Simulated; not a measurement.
# HfHBr3: the cost of one run

Method: DFT PBE, scalar-relativistic, plane waves, PAW.

## (1) The system as given

Symmetry: I4/mcm, No. 140, tetragonal system. The conventional cell has a = 6.788 Å, b = 6.788 Å, c = 9.541 Å, α = 90.00°, β = 90.00°, γ = 90.00°. Hf (site symmetry 422) has 12 Br at 3.38 to 3.39 Å in its first shell of neighbours. H (site symmetry mmm) has 6 Br at 2.32 to 2.48 Å in its first shell of neighbours. Br (site symmetry m2m) has 2 H at 2.32 to 2.48 Å and 2 Br at 3.33 Å and 4 Hf at 3.38 Å in its first shell of neighbours. Around Br (site symmetry -42m) lie 2 H at 2.39 Å and 4 Br at 3.33 Å and 4 Hf at 3.39 Å.

Structure file:

```
Hf H Br
1.0
    -3.39384    3.39384    4.77030
     3.39384   -3.39384    4.77030
     3.39384    3.39384   -4.77030
Hf H Br
2 2 6
Direct
  0.25000 0.25000 0.00000
  0.75000 0.75000 0.00000
  0.50000 0.00000 0.50000
  0.00000 0.50000 0.50000
  0.25806 0.75806 0.01612
  0.75806 0.74194 0.50000
  0.24194 0.25806 0.50000
  0.74194 0.24194 0.98388
  0.75000 0.25000 0.50000
  0.25000 0.75000 0.50000
```

Recipe of the guess: species swapped into a database cell of RbAgF3 (I4/mcm, No. 140), with Hf on the Rb sites, H on the Ag sites and Br on the F sites. The dimensions are guesses.

## (2) The guess as it stands, on a coarse mesh

File input.yaml:

```yaml
crystal:
  lattice:
    - [-3.39384054, 3.39384054, 4.77030231]
    - [3.39384054, -3.39384054, 4.77030231]
    - [3.39384054, 3.39384054, -4.77030231]
  atoms:
    - { symbol: Hf, position: [0.25, 0.25, 0.0] }
    - { symbol: Hf, position: [0.75, 0.75, 0.0] }
    - { symbol: H, position: [0.5, 0.0, 0.5] }
    - { symbol: H, position: [0.0, 0.5, 0.5] }
    - { symbol: Br, position: [0.25806016, 0.75806016, 0.01612032] }
    - { symbol: Br, position: [0.75806016, 0.74193984, 0.5] }
    - { symbol: Br, position: [0.24193984, 0.25806016, 0.5] }
    - { symbol: Br, position: [0.74193984, 0.24193984, 0.98387968] }
    - { symbol: Br, position: [0.75, 0.25, 0.5] }
    - { symbol: Br, position: [0.25, 0.75, 0.5] }
basis:
  ecutwfc: 420
kpoints:
  mp_grid: { grid: [4, 4, 4] }
hamiltonian:
  xc: pbe
scf:
  occupations: { method: gaussian, width: 0.1 }
  lower_state_search: "off"
output:
  forces: true
  stress: true
  eigenvalues: true
```

Started as:

```console
dft run input.yaml --threads 1 --pin off --max-ram 2560MiB --backend cpu --events-out ev --progress --plain --runs-dir out
```

What time and memory should one allow on 1 thread of Intel Xeon at 2.50GHz (Skylake/Cascade Lake), shared host?

About 20 s, with a peak of 0.54 GiB.
